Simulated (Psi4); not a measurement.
# CAM-B3LYP/def2-TZVP (sweep point 3) run of ZnF2 (SMILES [F][Zn][F])

Aim: the vertical ionisation energy of ZnF2 at CAM-B3LYP/def2-TZVP (sweep point 3), from 2 runs. The job is set up through a Python script.

The calculation is run with Psi4 1.11.

## (1) The molecule

ZnF2: 3 atoms, total charge 0, spin state singlet. SMILES: `[F][Zn][F]`. The shape comes from GFN1-xTB, which is rough for such elements, and wasn't checked as a minimum.

Bond lengths: Zn1–F2 1.658 Å, Zn1–F3 1.656 Å. Angles: F2–Zn1–F3 178.9°.

## (2) A single-point energy at CAM-B3LYP/def2-TZVP (sweep point 3)

File calc.py:

```python
import psi4

psi4.set_memory(1600000000)
psi4.set_num_threads(1)
psi4.core.set_output_file('f2zn.out', False)

molecule = psi4.geometry("""
0 1
Zn    -0.009230    -0.005300    -0.000580
F     -0.012290    -0.018300     1.657000
F      0.021520     0.023590    -1.656420
units angstrom
symmetry c1
""")

psi4.set_options({
    'basis': 'def2-TZVP',
    'reference': 'rks',
    'puream': True,
    'scf_type': 'pk',
    'dft_radial_points': 99,
    'dft_spherical_points': 590,
})

result, w = psi4.energy('cam-b3lyp', molecule=molecule, return_wfn=True)
print(f'cam-b3lyp energy: {result:.10f} Eh')
```

Launch:

```console
$ python calc.py
```

f2zn.out:

```text
[...]
  Running in c1 symmetry.
[...]
  Nuclear repulsion =  185.387666656451188
[...]
  Multiplicity = 1
[...]
  Nalpha       = 24
  Nbeta        = 24
[...]
    Number of basis functions: 110
[...]
   @RKS iter   1: -1976.92074555432418   -8.34323e-01   3.69749e-02 DIIS/ADIIS
[...]
   @RKS iter   9: -1979.29646860704406   -2.80029e-07   7.54234e-07 DIIS
[...]
    Orbital Energies [Eh]
    ---------------------
    Doubly Occupied:
       1A   -347.388478     2A    -42.335771     3A    -37.317586
       4A    -37.317585     5A    -37.312607     6A    -24.722208
       7A    -24.722076     8A     -4.965040     9A     -3.358922
      10A     -3.358921    11A     -3.354578    12A     -1.231699
      13A     -1.216560    14A     -0.663170    15A     -0.651035
      16A     -0.651030    17A     -0.636133    18A     -0.636133
      19A     -0.499673    20A     -0.484757    21A     -0.481376
      22A     -0.481276    23A     -0.447888    24A     -0.447882
[...]
  @RKS Final Energy: -1979.29646860704406
   => Energetics <=
    Nuclear Repulsion Energy =            185.3876666564511879
    One-Electron Energy =               -3130.8215387211976122
    Two-Electron Energy =                1037.3991600838412523
    DFT Exchange-Correlation Energy =     -71.2617566261387765
    Empirical Dispersion Energy =           0.0000000000000000
    VV10 Nonlocal Energy =                  0.0000000000000000
    Total Energy =                      -1979.2964686070440621
[...]
 Multipole Moments:
 ------------------------------------------------------------------------------------
     Multipole            Electronic (a.u.)      Nuclear  (a.u.)        Total (a.u.)
 ------------------------------------------------------------------------------------
 L = 1.  Multiply by 2.5417464519 to convert [e a0] to [Debye]
 Dipole X            :          0.0330273           -0.0032023            0.0298250
 Dipole Y            :         -0.0025880            0.0001745           -0.0024135
 Dipole Z            :          0.0000000           -0.0000000            0.0000000
 Magnitude           :                                                    0.0299225
[...]
```

Standard output:

```text
cam-b3lyp energy: -1979.2964686070 Eh
```

Wall time 22 s (1 thread of Intel Xeon Platinum 8175M at 2.50GHz (Skylake/Cascade Lake), shared host); peak memory 0.69 GiB.

## (3) The doublet cation at the same level

File job.py:

```python
import psi4

psi4.set_memory('1600 MB')
psi4.set_num_threads(1)
psi4.core.set_output_file('f2zn.out', False)

molecule = psi4.geometry("""
1 2
Zn    -0.009230    -0.005300    -0.000580
F     -0.012290    -0.018300     1.657000
F      0.021520     0.023590    -1.656420
symmetry c1
""")

psi4.set_options({
    'basis': 'def2-TZVP',
    'reference': 'uks',
    'puream': True,
    'scf_type': 'pk',
    'dft_radial_points': 99,
    'dft_spherical_points': 590,
    'maxiter': 150,
})

E = psi4.energy("cam-b3lyp")
print(f'cam-b3lyp energy: {E:.10f} Eh')
```

Launch:

```console
$ python job.py
```

f2zn.out:

```text
[...]
  Running in c1 symmetry.
[...]
  Nuclear repulsion =  185.387666656451188
[...]
  Multiplicity = 2
[...]
  Nalpha       = 24
  Nbeta        = 23
[...]
    Number of basis functions: 110
[...]
   @UKS iter   1: -1976.34149412791407   -2.55072e-01   3.72359e-02 DIIS/ADIIS
[...]
   @UKS iter  12: -1978.79106644441208   -2.91295e-08   7.87739e-07 DIIS
[...]
   @S^2 Observed:                7.620332583E-01
[...]
    Orbital Energies [Eh]
    ---------------------
    Alpha Occupied:
       1A   -347.720699     2A    -42.669818     3A    -37.653747
       4A    -37.648183     5A    -37.647011     6A    -25.100788
       7A    -25.100068     8A     -5.298050     9A     -3.695305
      10A     -3.691885    11A     -3.683685    12A     -1.593050
      13A     -1.579007    14A     -1.001087    15A     -0.992651
      16A     -0.978045    17A     -0.961404    18A     -0.961280
      19A     -0.860862    20A     -0.843350    21A     -0.829023
      22A     -0.819165    23A     -0.811691    24A     -0.789167
    Alpha Virtual:
      25A     -0.287212    26A     -0.205590    27A     -0.199878
[...]
  @UKS Final Energy: -1978.79106644441208
   => Energetics <=
    Nuclear Repulsion Energy =            185.3876666564511879
    One-Electron Energy =               -3114.7467853139378349
    Two-Electron Energy =                1021.5569576817354118
    DFT Exchange-Correlation Energy =     -70.9889054686608318
    Empirical Dispersion Energy =           0.0000000000000000
    VV10 Nonlocal Energy =                  0.0000000000000000
    Total Energy =                      -1978.7910664444120812
[...]
 Multipole Moments:
 ------------------------------------------------------------------------------------
     Multipole            Electronic (a.u.)      Nuclear  (a.u.)        Total (a.u.)
 ------------------------------------------------------------------------------------
 L = 1.  Multiply by 2.5417464519 to convert [e a0] to [Debye]
 Dipole X            :          0.0275816           -0.0032023            0.0243793
 Dipole Y            :          0.0036304            0.0001745            0.0038049
 Dipole Z            :          0.0000014           -0.0000000            0.0000014
 Magnitude           :                                                    0.0246744
[...]
```

Standard output:

```text
cam-b3lyp energy: -1978.7910664444 Eh
```

Run time: 37 s. Hardware: 1 thread of Intel Xeon Platinum 8175M at 2.50GHz (Skylake/Cascade Lake), shared host; peak memory 0.69 GiB.

## (4) Outcome

At CAM-B3LYP/def2-TZVP (sweep point 3):

```
                                          quantity           value
                        singlet ZnF2: total energy  -1979.29647 Eh
                       singlet ZnF2: dipole moment          0.08 D
                         singlet ZnF2: HOMO energy       -12.19 eV
                         singlet ZnF2: LUMO energy        -0.64 eV
                       singlet ZnF2: HOMO–LUMO gap        11.55 eV
                      doublet cation: total energy  -1978.79107 Eh
doublet cation: HOMO energy (highest over α and β)       -19.38 eV
 doublet cation: LUMO energy (lowest over α and β)       -15.37 eV
                              doublet cation: ⟨S²⟩           0.762
vertical ionisation energy (to the doublet cation)       13.753 eV
```

What this shows: The vertical ionisation energy comes to 13.75 eV (317 kcal/mol). −ε(HOMO) before ionisation, 12.19 eV, is 1.57 eV below this ionisation energy.
